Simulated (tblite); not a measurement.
# GeSi2NH9O (SMILES O[SiH2][N]([SiH3])[GeH3]): GFN1-xTB

What is the solvation energy at fixed shape (GBSA, cs2) of GeSi2NH9O at GFN1-xTB? 

Program for the calculation: tblite 0.8.0.

5 further runs of the same task are left out: 5 set aside as unsound or not needed.

## 1. The structure to begin with

GeSi2NH9O: 14 atoms, total charge 0, spin state singlet. As SMILES, `O[SiH2][N]([SiH3])[GeH3]`. Geometry: a GFN2-xTB relaxation, a rough one for these elements and not checked as a minimum. This is one conformer, not always the lowest.

Bond lengths: O1–Si2 1.619 Å, Si2–N3 1.743 Å, N3–Si4 1.739 Å, N3–Ge5 1.829 Å, O1–H6 0.953 Å, Si2–H7 1.459 Å, Si2–H8 1.465 Å, Si4–H9 1.468 Å, Si4–H10 1.464 Å, Si4–H11 1.466 Å, Ge5–H12 1.504 Å, Ge5–H13 1.497 Å, Ge5–H14 1.498 Å. Some angles: O1–Si2–N3 111.1°, Si2–N3–Si4 122.1°, Si2–N3–Ge5 115.8°, Si4–N3–Ge5 117.8°, O1–Si2–H7 101.7°, O1–Si2–H8 111.3°, N3–Si2–H7 113.3°, N3–Si2–H8 105.5°, Si2–O1–H6 120.6°, N3–Si4–H9 111.8°.

## 2. A calculation of the kind “dissociation” at GFN1-xTB

Contents of xtb_job.py:

```python
import json
import numpy as np
from tblite.interface import Calculator

symbols = ["O", "Si", "N", "Si", "Ge", "H", "H", "H", "H", "H", "H", "H", "H", "H"]
numbers = np.array([8, 14, 7, 14, 32, 1, 1, 1, 1, 1, 1, 1, 1, 1])
positions = np.array([
    [-2.242990, 1.332760, 0.289180],
    [-1.523210, -0.108200, 0.455930],
    [0.104060, -0.073070, -0.168200],
    [1.096530, 1.352070, -0.082790],
    [0.945720, -1.692400, -0.292350],
    [-2.176200, 1.816270, -0.529440],
    [-1.582190, -0.302370, 1.900690],
    [-2.217010, -1.140940, -0.317130],
    [1.610400, 1.579290, 1.273020],
    [0.278070, 2.484810, -0.520230],
    [2.204120, 1.137610, -1.019010],
    [1.417900, -2.164490, 1.055120],
    [2.120870, -1.537820, -1.207530],
    [-0.036060, -2.683510, -0.837270],
]) / 0.529177210903

def run(atoms, charge, uhf):
    calculator = Calculator("GFN1-xTB", numbers[atoms], positions[atoms], charge=charge, uhf=uhf)
    calculator.set("verbosity", 0)
    calculator.add("spin-polarization", 1.0)
    return calculator.singlepoint()

res = run(list(range(len(numbers))), 0, 0)
a, b = [0, 1, 2, 3, 4, 5, 6, 7, 8, 9, 11, 12, 13], [10]  # atoms on either side of the bond
channels = [[0, 1, 0, 1], [1, 0, -1, 0]]  # charge and unpaired electrons of a, then of b
print(f"whole molecule: E = {res.get('energy'):.8f} Eh")
print("fragment a:", " ".join(symbols[i] for i in a), "  fragment b:", " ".join(symbols[i] for i in b))
de = []
for qa, na, qb, nb in channels:
    ea, eb = run(a, qa, na).get("energy"), run(b, qb, nb).get("energy")
    de.append(float(ea + eb - res.get("energy")))
    print(f"a({qa:+d}, {na}) + b({qb:+d}, {nb}): E(a) = {ea:.6f}, E(b) = {eb:.6f} Eh, snapping energy {de[-1] * 27.211386:.3f} eV")
out = {k: np.asarray(res.get(k)).tolist() for k in ("energy", "gradient", "charges", "dipole", "orbital-energies", "orbital-occupations")}
out.update(symbols=symbols, positions=(positions * 0.529177210903).tolist(), snap=de)
json.dump(out, open("results.json", "w"))
```

Run with:

```console
$ python xtb_job.py
```

Output:

```text
whole molecule: E = -18.26368066 Eh
fragment a: O Si N Si Ge H H H H H H H H   fragment b: H
a(+0, 1) + b(+0, 1): E(a) = -17.645205, E(b) = -0.437242 Eh, snapping energy 4.932 eV
a(+1, 0) + b(-1, 0): E(a) = -17.222755, E(b) = -0.567809 Eh, snapping energy 12.874 eV
```

Run time: 1.6 s. Hardware: 1 thread of Intel Xeon at 2.50GHz (Skylake/Cascade Lake), shared host; peak memory 0.069 GiB.

## 3. A calculation of the kind “dissociation” at GFN1-xTB (GBSA cs2)

Contents of molecule.sdf:

```

     RDKit          3D

 14 13  0  0  0  0  0  0  0  0999 V2000
   -2.2430    1.3328    0.2892 O   0  0  0  0  0  0  0  0  0  0  0  0
   -1.5232   -0.1082    0.4559 Si  0  0  0  0  0  4  0  0  0  0  0  0
    0.1041   -0.0731   -0.1682 N   0  0  0  0  0  0  0  0  0  0  0  0
    1.0965    1.3521   -0.0828 Si  0  0  0  0  0  4  0  0  0  0  0  0
    0.9457   -1.6924   -0.2924 Ge  0  0  0  0  0  4  0  0  0  0  0  0
   -2.1762    1.8163   -0.5294 H   0  0  0  0  0  0  0  0  0  0  0  0
   -1.5822   -0.3024    1.9007 H   0  0  0  0  0  0  0  0  0  0  0  0
   -2.2170   -1.1409   -0.3171 H   0  0  0  0  0  0  0  0  0  0  0  0
    1.6104    1.5793    1.2730 H   0  0  0  0  0  0  0  0  0  0  0  0
    0.2781    2.4848   -0.5202 H   0  0  0  0  0  0  0  0  0  0  0  0
    2.2041    1.1376   -1.0190 H   0  0  0  0  0  0  0  0  0  0  0  0
    1.4179   -2.1645    1.0551 H   0  0  0  0  0  0  0  0  0  0  0  0
    2.1209   -1.5378   -1.2075 H   0  0  0  0  0  0  0  0  0  0  0  0
   -0.0361   -2.6835   -0.8373 H   0  0  0  0  0  0  0  0  0  0  0  0
  2  1  1  0
  3  2  1  0
  4  3  1  0
  5  3  1  0
  6  1  1  0
  7  2  1  0
  8  2  1  0
  9  4  1  0
 10  4  1  0
 11  4  1  0
 12  5  1  0
 13  5  1  0
 14  5  1  0
M  END
$$$$
```

Contents of run.py:

```python
import json
import numpy as np
from tblite.interface import Calculator
from rdkit import Chem

mol = Chem.MolFromMolFile("molecule.sdf", removeHs=False, sanitize=False)
symbols = [a.GetSymbol() for a in mol.GetAtoms()]
numbers = np.array([a.GetAtomicNum() for a in mol.GetAtoms()])
positions = mol.GetConformer().GetPositions() / 0.5291772

def run(atoms, charge, uhf):
    calc = Calculator("GFN1-xTB", numbers[atoms], positions[atoms], charge=charge, uhf=uhf)
    calc.set("verbosity", 0)
    calc.add("spin-polarization", 1.0)
    calc.add("gbsa-solvation", "cs2")
    return calc.singlepoint()

wfn = run(list(range(len(numbers))), 0, 0)
a, b = [0, 1, 2, 3, 4, 5, 7, 8, 9, 10, 11, 12, 13], [6]  # atoms on either side of the bond
channels = [[0, 1, 0, 1], [1, 0, -1, 0]]  # charge and unpaired electrons of a, then of b
print(f"whole molecule: E = {wfn.get('energy'):.8f} Eh")
print("fragment a:", " ".join(symbols[i] for i in a), "  fragment b:", " ".join(symbols[i] for i in b))
de = []
for qa, na, qb, nb in channels:
    ea, eb = run(a, qa, na).get("energy"), run(b, qb, nb).get("energy")
    de.append(float(ea + eb - wfn.get("energy")))
    print(f"a({qa:+d}, {na}) + b({qb:+d}, {nb}): E(a) = {ea:.6f}, E(b) = {eb:.6f} Eh, snapping energy {de[-1] * 27.211386:.3f} eV")
out = {k: np.asarray(wfn.get(k)).tolist() for k in ("energy", "gradient", "charges", "dipole", "orbital-energies", "orbital-occupations")}
out.update(symbols=symbols, positions=(positions * 0.529177210903).tolist(), snap=de)
json.dump(out, open("results.json", "w"))
```

Run with:

```console
$ python run.py
```

Output:

```text
whole molecule: E = -18.26867204 Eh
fragment a: O Si N Si Ge H H H H H H H H   fragment b: H
a(+0, 1) + b(+0, 1): E(a) = -17.652564, E(b) = -0.434197 Eh, snapping energy 4.950 eV
a(+1, 0) + b(-1, 0): E(a) = -17.277919, E(b) = -0.691820 Eh, snapping energy 8.134 eV
```

It took 1.2 s on 1 thread of Intel Xeon at 2.50GHz (Skylake/Cascade Lake), shared host; peak memory 0.069 GiB.

## 4. Results

At GFN1-xTB:

| quantity | value |
| --- | --- |
| gas phase: total energy | -18.26368 Eh |
| gas phase: dipole moment | 1.44 D |
| gas phase: HOMO energy | -11.07 eV |
| gas phase: LUMO energy | -6.20 eV |
| gas phase: HOMO–LUMO gap | 4.87 eV |
| gas phase: largest force on an atom | 1.132 eV/Å |
| GBSA, cs2: total energy | -18.26867 Eh |
| GBSA, cs2: dipole moment | 1.53 D |
| GBSA, cs2: HOMO energy | -11.08 eV |
| GBSA, cs2: LUMO energy | -6.20 eV |
| GBSA, cs2: HOMO–LUMO gap | 4.88 eV |
| GBSA, cs2: largest force on an atom | 1.149 eV/Å |
| energy change from gas to solvent at fixed shape | -0.136 eV |

The solvent model (GBSA, cs2) lowers the energy by 0.14 eV (−13.1 kJ/mol) at the same shape. The largest force (GBSA, cs2) is 1.15 eV/Å: the shape isn't a stationary point for this species at this level. The largest force (gas phase) is 1.13 eV/Å: the shape isn't a stationary point for this species at this level. Mulliken charges (gas phase) run from -0.51 on O1 to +0.44 on Si2.
